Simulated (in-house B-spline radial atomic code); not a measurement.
**At¹²⁺: a scan of exact exchange under G0W0**

Aim: vary the share of exact exchange in a PBE-based start for At¹²⁺ and follow the mean-field level, the G0W0 level and the RPA energy.

Method: RPA, second order, AC-SOSEX and G0W0 (contour deformation) on a scalar-relativistic mean field, all electrons; no spin-orbit coupling, Breit or QED terms, no two-electron picture change. Code: an in-house B-spline radial atomic code, version 1.

**1. Starting point**

| Property | Result |
| --- | --- |
| element | astatine (Z = 85) |
| charge | +12 |
| electrons | 73 |
| configuration | [Xe] 4f14 5d5 |
| Hamiltonian | scalar-relativistic (spin-free one-electron X2C), finite nucleus |
| shares of exact exchange | 0.00, 0.10, 0.20, 0.30, 0.40, 0.50, 0.60, 0.70, 0.80, 0.90, 1.00 |

Outer shells as boxes (Hund's rule):

At12+
```
[Xe] core
4f [↑↓][↑↓][↑↓][↑↓][↑↓][↑↓][↑↓]
5d [↑ ][↑ ][↑ ][↑ ][↑ ]
```

**2. The run with 0 % exact exchange**

Settings of the run:

```ini
Z = 85
electrons = 73.0
configuration = [Xe] 4f14 5d5
hamiltonian = x2c
method = pbeh
lmax = 9
exact_exchange_fraction = 0.0
rms_radius = 5.539118752509976
spin_polarised = True
box_radius = 5.84
intervals = 64
```

The run is started by

```bash
$ python run_gw.py task.json out
```

The settings of every run stand in task.json; they run in order.

The program writes no log. Results of the run, from its result record (rounded, main fields):

```text
status: converged
energies [hartree]:
  mean_field: -22831.05189
  exx_total: -22825.05252
  exchange: -407.8331593
  rpa: -6.7323406
  rpa_summed: -6.5459957
  direct_second_order: -7.4779632
  second_order_exchange: 1.8785909
  sosex: 1.7930711
rpa_by_multipole [hartree]: [-1.39749, -2.20914, -1.1098, -0.771338, -0.44769, -0.290197, -0.168808, -0.0903079, -0.0403882, -0.0150401, -0.00473009, -0.000951681, -0.000122467]
polarisability [bohr^3: independent particles, RPA]: [1.28382, 0.81904]
gap [hartree]: 1.915978
levels [hartree]:
  - {"name": "5d up", "occ": 1, "e": -8.45178, "sx": -2.029641, "vxc": -1.596079, "sc": -0.01509084, "z": 0.9786815, "qp": -8.903877, "tail": -0.003442664}
  - {"name": "5p down", "occ": 1, "e": -11.39138, "sx": -2.159553, "vxc": -1.704105, "sc": -0.0320392, "z": 0.9737493, "qp": -11.88234, "tail": -0.003475039}
  - {"name": "5d down", "occ": 0, "e": -8.229016, "sx": -0.8871412, "vxc": -1.373494, "sc": -0.1281783, "z": 0.9785046, "qp": -7.874305, "tail": -0.003462567}
```

Run time: 12 s. Hardware: 1 thread, shared host.

In the record, exx_total is the Hartree-Fock functional on the start's orbitals, rpa_summed the RPA energy up to lmax and rpa the same with the tail beyond it, gap the smallest same-spin excitation energy of the start. For a level, e is the start's value, sx and sc the exchange and correlation self-energies, vxc the start's own term, z the quasi-particle weight, and qp = e + sx − vxc + sc + tail. Deeper levels of weight under 0.85 meet poles of the self-energy and are not shown.

Highest level 5d↑: -229.985 eV in the start, -242.287 eV after G0W0, weight 0.98.

The largest part of the RPA energy comes from multipole 1 (34 % of the sum).

**3. The run with 10 % exact exchange**

Settings: those of step 2 with these lines changed.

```diff
@@ -6,3 +6,3 @@
 lmax = 9
-exact_exchange_fraction = 0.0
+exact_exchange_fraction = 0.1
 rms_radius = 5.539118752509976
```

From the record:

```text
status: converged
energies [hartree]:
  mean_field: -22830.91797
  exx_total: -22825.06383
  exchange: -407.8546851
  rpa: -6.6954471
  rpa_summed: -6.5094052
  direct_second_order: -7.4253311
  second_order_exchange: 1.8672987
  sosex: 1.7836343
rpa_by_multipole [hartree]: [-1.38783, -2.19582, -1.10386, -0.767447, -0.44582, -0.289118, -0.168308, -0.0900868, -0.0403074, -0.0150143, -0.00472313, -0.000950577, -0.000122389]
polarisability [bohr^3: independent particles, RPA]: [1.2478, 0.803347]
gap [hartree]: 2.001612
levels [hartree]:
  - {"name": "5d up", "occ": 1, "e": -8.500219, "sx": -2.02963, "vxc": -1.645113, "sc": -0.016044, "z": 0.9795349, "qp": -8.904216, "tail": -0.003436432}
  - {"name": "5p down", "occ": 1, "e": -11.44387, "sx": -2.157539, "vxc": -1.756059, "sc": -0.03338751, "z": 0.9748304, "qp": -11.88221, "tail": -0.003468574}
  - {"name": "5d down", "occ": 0, "e": -8.187014, "sx": -0.8823875, "vxc": -1.32667, "sc": -0.1259759, "z": 0.9793548, "qp": -7.872154, "tail": -0.003446649}
```

It took 12 s on 1 thread, shared host.

Highest level 5d↑: -231.303 eV in the start, -242.296 eV after G0W0, weight 0.98.

**4. The run with 20 % exact exchange**

Settings: those of step 3 with these lines changed.

```diff
@@ -6,3 +6,3 @@
 lmax = 9
-exact_exchange_fraction = 0.1
+exact_exchange_fraction = 0.2
 rms_radius = 5.539118752509976
```

From the record:

```text
status: converged
energies [hartree]:
  mean_field: -22830.78528
  exx_total: -22825.07387
  exchange: -407.8761251
  rpa: -6.6592333
  rpa_summed: -6.4734929
  direct_second_order: -7.3740088
  second_order_exchange: 1.8562895
  sosex: 1.7743988
rpa_by_multipole [hartree]: [-1.37833, -2.18279, -1.09804, -0.763627, -0.443975, -0.288053, -0.167813, -0.0898674, -0.0402272, -0.0149887, -0.0047162, -0.000949475, -0.000122311]
polarisability [bohr^3: independent particles, RPA]: [1.21372, 0.788249]
gap [hartree]: 2.087265
levels [hartree]:
  - {"name": "5d up", "occ": 1, "e": -8.548724, "sx": -2.029611, "vxc": -1.694202, "sc": -0.01692682, "z": 0.9803254, "qp": -8.90449, "tail": -0.003430545}
  - {"name": "5p down", "occ": 1, "e": -11.49636, "sx": -2.155528, "vxc": -1.807988, "sc": -0.03463341, "z": 0.9758323, "qp": -11.882, "tail": -0.003462861}
  - {"name": "5d down", "occ": 0, "e": -8.14513, "sx": -0.8776698, "vxc": -1.28009, "sc": -0.1238576, "z": 0.9801479, "qp": -7.869997, "tail": -0.003430171}
```

It took 13 s on 1 thread, shared host.

G0W0 moves 5d↑ down by 9.68 eV, to -242.304 eV.

**5. The run with 30 % exact exchange**

Settings: those of step 4 with these lines changed.

```diff
@@ -6,3 +6,3 @@
 lmax = 9
-exact_exchange_fraction = 0.2
+exact_exchange_fraction = 0.3
 rms_radius = 5.539118752509976
```

From the record:

```text
status: converged
energies [hartree]:
  mean_field: -22830.65382
  exx_total: -22825.08266
  exchange: -407.8974793
  rpa: -6.6236723
  rpa_summed: -6.4382322
  direct_second_order: -7.3239295
  second_order_exchange: 1.8455479
  sosex: 1.7653551
rpa_by_multipole [hartree]: [-1.36898, -2.17005, -1.09231, -0.759875, -0.442155, -0.287001, -0.167323, -0.0896498, -0.0401474, -0.0149632, -0.00470929, -0.000948377, -0.000122233]
polarisability [bohr^3: independent particles, RPA]: [1.18143, 0.77371]
gap [hartree]: 2.172935
levels [hartree]:
  - {"name": "5d up", "occ": 1, "e": -8.597297, "sx": -2.029584, "vxc": -1.743346, "sc": -0.01774578, "z": 0.9810606, "qp": -8.904706, "tail": -0.003424454}
  - {"name": "5p down", "occ": 1, "e": -11.54884, "sx": -2.153521, "vxc": -1.859892, "sc": -0.03578588, "z": 0.976764, "qp": -11.88171, "tail": -0.003456857}
  - {"name": "5d down", "occ": 0, "e": -8.103362, "sx": -0.8729878, "vxc": -1.23375, "sc": -0.1218174, "z": 0.9808902, "qp": -7.867832, "tail": -0.003413634}
```

Run time: 13 s. Hardware: 1 thread, shared host.

G0W0 moves 5d↑ down by 8.37 eV, to -242.309 eV.

**6. The run with 40 % exact exchange**

Settings: those of step 5 with these lines changed.

```diff
@@ -6,3 +6,3 @@
 lmax = 9
-exact_exchange_fraction = 0.3
+exact_exchange_fraction = 0.4
 rms_radius = 5.539118752509976
```

From the record:

```text
status: converged
energies [hartree]:
  mean_field: -22830.52358
  exx_total: -22825.09019
  exchange: -407.918749
  rpa: -6.5887385
  rpa_summed: -6.4035974
  direct_second_order: -7.2750305
  second_order_exchange: 1.8350602
  sosex: 1.7564938
rpa_by_multipole [hartree]: [-1.35978, -2.15757, -1.08669, -0.756188, -0.44036, -0.285963, -0.166838, -0.0894338, -0.0400681, -0.0149378, -0.00470242, -0.000947282, -0.000122154]
polarisability [bohr^3: independent particles, RPA]: [1.15081, 0.7597]
gap [hartree]: 2.258618
levels [hartree]:
  - {"name": "5d up", "occ": 1, "e": -8.645936, "sx": -2.029549, "vxc": -1.792542, "sc": -0.01850809, "z": 0.981747, "qp": -8.90487, "tail": -0.00341836}
  - {"name": "5p down", "occ": 1, "e": -11.6013, "sx": -2.151518, "vxc": -1.911769, "sc": -0.03685546, "z": 0.9776332, "qp": -11.88136, "tail": -0.003450789}
  - {"name": "5d down", "occ": 0, "e": -8.061711, "sx": -0.8683408, "vxc": -1.187646, "sc": -0.1198516, "z": 0.9815868, "qp": -7.865655, "tail": -0.003397213}
```

Run time: 12 s. Hardware: 1 thread, shared host.

Highest level 5d↑: -235.268 eV in the start, -242.314 eV after G0W0, weight 0.98.

**7. The run with 50 % exact exchange**

Settings: those of step 6 with these lines changed.

```diff
@@ -6,3 +6,3 @@
 lmax = 9
-exact_exchange_fraction = 0.4
+exact_exchange_fraction = 0.5
 rms_radius = 5.539118752509976
```

From the record:

```text
status: converged
energies [hartree]:
  mean_field: -22830.39455
  exx_total: -22825.09649
  exchange: -407.9399351
  rpa: -6.5544103
  rpa_summed: -6.3695668
  direct_second_order: -7.2272571
  second_order_exchange: 1.8248133
  sosex: 1.7478085
rpa_by_multipole [hartree]: [-1.35073, -2.14534, -1.08116, -0.752564, -0.438588, -0.284938, -0.166357, -0.0892195, -0.0399893, -0.0149126, -0.00469557, -0.00094619, -0.000122076]
polarisability [bohr^3: independent particles, RPA]: [1.12171, 0.746189]
gap [hartree]: 2.344311
levels [hartree]:
  - {"name": "5d up", "occ": 1, "e": -8.694639, "sx": -2.029507, "vxc": -1.84179, "sc": -0.01921585, "z": 0.9823897, "qp": -8.904984, "tail": -0.003411948}
  - {"name": "5p down", "occ": 1, "e": -11.65376, "sx": -2.149519, "vxc": -1.96362, "sc": -0.03784462, "z": 0.978446, "qp": -11.88095, "tail": -0.00344432}
  - {"name": "5d down", "occ": 0, "e": -8.020175, "sx": -0.8637286, "vxc": -1.141776, "sc": -0.1179526, "z": 0.982242, "qp": -7.863461, "tail": -0.003380588}
```

Wall time 12 s (1 thread, shared host).

The 5d↑ level moves from -236.593 to -242.317 eV (weight 0.98).

**8. The run with 60 % exact exchange**

Settings: those of step 7 with these lines changed.

```diff
@@ -6,3 +6,3 @@
 lmax = 9
-exact_exchange_fraction = 0.5
+exact_exchange_fraction = 0.6
 rms_radius = 5.539118752509976
```

From the record:

```text
status: converged
energies [hartree]:
  mean_field: -22830.26674
  exx_total: -22825.10156
  exchange: -407.9610385
  rpa: -6.5206649
  rpa_summed: -6.3361176
  direct_second_order: -7.1805558
  second_order_exchange: 1.8147957
  sosex: 1.7392907
rpa_by_multipole [hartree]: [-1.34182, -2.13336, -1.07572, -0.749001, -0.43684, -0.283926, -0.165881, -0.0890068, -0.039911, -0.0148874, -0.00468874, -0.000945102, -0.000121997]
polarisability [bohr^3: independent particles, RPA]: [1.09403, 0.733152]
gap [hartree]: 2.430011
levels [hartree]:
  - {"name": "5d up", "occ": 1, "e": -8.743407, "sx": -2.029458, "vxc": -1.89109, "sc": -0.01987501, "z": 0.9829929, "qp": -8.905054, "tail": -0.003405413}
  - {"name": "5p down", "occ": 1, "e": -11.7062, "sx": -2.147524, "vxc": -2.015445, "sc": -0.03876228, "z": 0.979208, "qp": -11.88048, "tail": -0.003437671}
  - {"name": "5s down", "occ": 1, "e": -14.55154, "sx": -2.703373, "vxc": -2.443882, "sc": 0.2745065, "z": 0.8529581, "qp": -14.53958, "tail": -0.003057461}
  - {"name": "5d down", "occ": 0, "e": -7.978753, "sx": -0.8591505, "vxc": -1.096136, "sc": -0.1161176, "z": 0.9828594, "qp": -7.86125, "tail": -0.003363939}
```

Run time: 12 s. Hardware: 1 thread, shared host.

G0W0 moves 5d↑ down by 4.40 eV, to -242.319 eV.

**9. The run with 70 % exact exchange**

Settings: those of step 8 with these lines changed.

```diff
@@ -6,3 +6,3 @@
 lmax = 9
-exact_exchange_fraction = 0.6
+exact_exchange_fraction = 0.7
 rms_radius = 5.539118752509976
```

From the record:

```text
status: converged
energies [hartree]:
  mean_field: -22830.14013
  exx_total: -22825.1054
  exchange: -407.98206
  rpa: -6.4874817
  rpa_summed: -6.3032294
  direct_second_order: -7.134878
  second_order_exchange: 1.8049964
  sosex: 1.7309335
rpa_by_multipole [hartree]: [-1.33305, -2.12162, -1.07038, -0.745495, -0.435114, -0.282926, -0.165409, -0.0887958, -0.0398331, -0.0148624, -0.00468195, -0.000944017, -0.000121919]
polarisability [bohr^3: independent particles, RPA]: [1.06766, 0.720562]
gap [hartree]: 2.515715
levels [hartree]:
  - {"name": "5d up", "occ": 1, "e": -8.792237, "sx": -2.0294, "vxc": -1.94044, "sc": -0.02048954, "z": 0.9835606, "qp": -8.905086, "tail": -0.003398771}
  - {"name": "5p down", "occ": 1, "e": -11.75864, "sx": -2.145532, "vxc": -2.067244, "sc": -0.03961418, "z": 0.9799238, "qp": -11.87997, "tail": -0.003430867}
  - {"name": "5s down", "occ": 1, "e": -14.63545, "sx": -2.700015, "vxc": -2.526364, "sc": 0.2558351, "z": 0.8707129, "qp": -14.55637, "tail": -0.003110971}
  - {"name": "5d down", "occ": 0, "e": -7.937445, "sx": -0.8546063, "vxc": -1.050723, "sc": -0.1143427, "z": 0.9834424, "qp": -7.859018, "tail": -0.003347275}
```

Wall time 12 s (1 thread, shared host).

G0W0 moves 5d↑ down by 3.07 eV, to -242.320 eV.

**10. The run with 80 % exact exchange**

Settings: those of step 9 with these lines changed.

```diff
@@ -6,3 +6,3 @@
 lmax = 9
-exact_exchange_fraction = 0.7
+exact_exchange_fraction = 0.8
 rms_radius = 5.539118752509976
```

From the record:

```text
status: converged
energies [hartree]:
  mean_field: -22830.01472
  exx_total: -22825.10803
  exchange: -408.0030006
  rpa: -6.4548413
  rpa_summed: -6.2708826
  direct_second_order: -7.0901786
  second_order_exchange: 1.7954052
  sosex: 1.7227303
rpa_by_multipole [hartree]: [-1.32441, -2.1101, -1.06512, -0.742046, -0.43341, -0.281939, -0.164942, -0.0885863, -0.0397557, -0.0148375, -0.00467518, -0.000942934, -0.00012184]
polarisability [bohr^3: independent particles, RPA]: [1.04252, 0.708398]
gap [hartree]: 2.601418
levels [hartree]:
  - {"name": "5d up", "occ": 1, "e": -8.841129, "sx": -2.029336, "vxc": -1.989839, "sc": -0.02106294, "z": 0.9840958, "qp": -8.905081, "tail": -0.003392038}
  - {"name": "5p down", "occ": 1, "e": -11.81106, "sx": -2.143544, "vxc": -2.119016, "sc": -0.04040551, "z": 0.9805976, "qp": -11.87941, "tail": -0.003423929}
  - {"name": "5s down", "occ": 1, "e": -14.71928, "sx": -2.696674, "vxc": -2.608787, "sc": 0.2394394, "z": 0.8853633, "qp": -14.57088, "tail": -0.003151734}
  - {"name": "5d down", "occ": 0, "e": -7.896248, "sx": -0.8500952, "vxc": -1.005533, "sc": -0.1126246, "z": 0.9839937, "qp": -7.856765, "tail": -0.003330604}
```

It took 12 s on 1 thread, shared host.

Highest level 5d↑: -240.579 eV in the start, -242.320 eV after G0W0, weight 0.98.

**11. The run with 90 % exact exchange**

Settings: those of step 10 with these lines changed.

```diff
@@ -6,3 +6,3 @@
 lmax = 9
-exact_exchange_fraction = 0.8
+exact_exchange_fraction = 0.9
 rms_radius = 5.539118752509976
```

From the record:

```text
status: converged
energies [hartree]:
  mean_field: -22829.89052
  exx_total: -22825.10945
  exchange: -408.0238611
  rpa: -6.4227253
  rpa_summed: -6.239059
  direct_second_order: -7.0464154
  second_order_exchange: 1.786013
  sosex: 1.7146751
rpa_by_multipole [hartree]: [-1.31591, -2.09879, -1.05994, -0.738652, -0.431727, -0.280962, -0.164478, -0.0883783, -0.0396787, -0.0148128, -0.00466844, -0.000941855, -0.000121762]
polarisability [bohr^3: independent particles, RPA]: [1.01852, 0.696637]
gap [hartree]: 2.687118
levels [hartree]:
  - {"name": "5d up", "occ": 1, "e": -8.890082, "sx": -2.029265, "vxc": -2.039287, "sc": -0.02159838, "z": 0.9846012, "qp": -8.905043, "tail": -0.003385225}
  - {"name": "5p down", "occ": 1, "e": -11.86346, "sx": -2.14156, "vxc": -2.17076, "sc": -0.04114091, "z": 0.9812329, "qp": -11.87882, "tail": -0.003416873}
  - {"name": "5s down", "occ": 1, "e": -14.80305, "sx": -2.693348, "vxc": -2.691151, "sc": 0.2249266, "z": 0.8975867, "qp": -14.58351, "tail": -0.003188535}
  - {"name": "5d down", "occ": 0, "e": -7.855162, "sx": -0.845617, "vxc": -0.9605653, "sc": -0.1109598, "z": 0.9845158, "qp": -7.854487, "tail": -0.003313933}
```

Wall time 12 s (1 thread, shared host).

The 5d↑ level moves from -241.911 to -242.319 eV (weight 0.98).

**12. The run with 100 % exact exchange**

Settings: those of step 11 with these lines changed.

```diff
@@ -6,3 +6,3 @@
 lmax = 9
-exact_exchange_fraction = 0.9
+exact_exchange_fraction = 1.0
 rms_radius = 5.539118752509976
```

From the record:

```text
status: converged
energies [hartree]:
  mean_field: -22829.7675
  exx_total: -22825.10967
  exchange: -408.0446423
  rpa: -6.3911165
  rpa_summed: -6.2077413
  direct_second_order: -7.0035493
  second_order_exchange: 1.776811
  sosex: 1.7067622
rpa_by_multipole [hartree]: [-1.30753, -2.08769, -1.05484, -0.735309, -0.430065, -0.279998, -0.16402, -0.0881719, -0.0396021, -0.0147881, -0.00466172, -0.00094078, -0.000121683]
polarisability [bohr^3: independent particles, RPA]: [0.995589, 0.685259]
gap [hartree]: 2.772812
levels [hartree]:
  - {"name": "5d up", "occ": 1, "e": -8.939095, "sx": -2.029186, "vxc": -2.088782, "sc": -0.0220987, "z": 0.9850796, "qp": -8.904976, "tail": -0.003378345}
  - {"name": "5p down", "occ": 1, "e": -11.91586, "sx": -2.139579, "vxc": -2.222478, "sc": -0.04182459, "z": 0.9818331, "qp": -11.87819, "tail": -0.003409716}
  - {"name": "5p up", "occ": 1, "e": -12.49851, "sx": -2.725563, "vxc": -2.791569, "sc": 0.247602, "z": 0.870246, "qp": -12.18791, "tail": -0.003002458}
  - {"name": "5s down", "occ": 1, "e": -14.88675, "sx": -2.690038, "vxc": -2.773456, "sc": 0.2119921, "z": 0.9078785, "qp": -14.59456, "tail": -0.003215535}
  - {"name": "5d down", "occ": 0, "e": -7.814186, "sx": -0.8411711, "vxc": -0.9158154, "sc": -0.1093457, "z": 0.9850113, "qp": -7.852185, "tail": -0.00329727}
```

Wall time 11 s (1 thread, shared host).

The 5d↑ level moves from -243.245 to -242.317 eV (weight 0.99).

**13. The members side by side**

| share | level | mean field (eV) | G0W0 (eV) | weight | RPA (hartree) | RPA+SOSEX (hartree) | α, direct RPA (bohr³) | time | miss (eV) |
| --- | --- | --- | --- | --- | --- | --- | --- | --- | --- |
| 0.00 | 5d↑ | -229.985 | -242.287 | 0.979 | -6.73234 | -4.93927 | 0.8190 | 12 s | +6.29 |
| 0.10 | 5d↑ | -231.303 | -242.296 | 0.980 | -6.69545 | -4.91181 | 0.8033 | 12 s | +6.30 |
| 0.20 | 5d↑ | -232.623 | -242.304 | 0.980 | -6.65923 | -4.88483 | 0.7882 | 13 s | +6.30 |
| 0.30 | 5d↑ | -233.944 | -242.309 | 0.981 | -6.62367 | -4.85832 | 0.7737 | 13 s | +6.31 |
| 0.40 | 5d↑ | -235.268 | -242.314 | 0.982 | -6.58874 | -4.83224 | 0.7597 | 12 s | +6.31 |
| 0.50 | 5d↑ | -236.593 | -242.317 | 0.982 | -6.55441 | -4.80660 | 0.7462 | 12 s | +6.32 |
| 0.60 | 5d↑ | -237.920 | -242.319 | 0.983 | -6.52066 | -4.78137 | 0.7332 | 12 s | +6.32 |
| 0.70 | 5d↑ | -239.249 | -242.320 | 0.984 | -6.48748 | -4.75655 | 0.7206 | 12 s | +6.32 |
| 0.80 | 5d↑ | -240.579 | -242.320 | 0.984 | -6.45484 | -4.73211 | 0.7084 | 12 s | +6.32 |
| 0.90 | 5d↑ | -241.911 | -242.319 | 0.985 | -6.42273 | -4.70805 | 0.6966 | 12 s | +6.32 |
| 1.00 | 5d↑ | -243.245 | -242.317 | 0.985 | -6.39112 | -4.68435 | 0.6853 | 11 s | +6.32 |

The miss is the G0W0 removal energy (the level with its sign changed) less the tabulated theoretical ionisation energy, 236.00 ± 3 eV. Times are single runs on a shared host.

**14. What came out**

| quantity | value |
| --- | --- |
| highest level, mean field (range over the runs) | -243.245 to -229.985 eV |
| highest level, G0W0 (range over the runs) | -242.320 to -242.287 eV |
| RPA correlation energy | -6.732 to -6.391 hartree |
| RPA+SOSEX | -4.9393 to -4.6844 hartree |
| tabulated theoretical ionisation energy (5d shell) | 236.00 ± 3 eV (NIST Atomic Spectra Database, ionization energies) |
| G0W0 removal energy less that value | +6.29 to +6.32 eV |

What this shows: G0W0 turns a spread of 13.3 eV among the starts into one of 0.033 eV, 0.25 % of it. Without exact exchange the level is bound too weakly, and G0W0 lowers it by 12 eV. The correction changes sign near 93 % exact exchange, where the start's level already equals its G0W0 level. The RPA energy is largest in size at 0 % exact exchange and smallest at 100 % exact exchange, 5.1 % apart; over the runs it loosely follows the gap of the start, as smaller excitation energies give more correlation. The tabulated theoretical ionisation energy is 236.00 ± 3 eV. G0W0 is off by about +6.32 eV (+2.7 %) in every run shown, whatever the start. Spin-orbit coupling is left out: in so heavy and highly charged an ion the half-filled shell is really jj-coupled, so the high-spin state computed here is a model and the comparison is rough. Spin-orbit coupling, which splits the 5d shell strongly in so heavy an element, is left out.
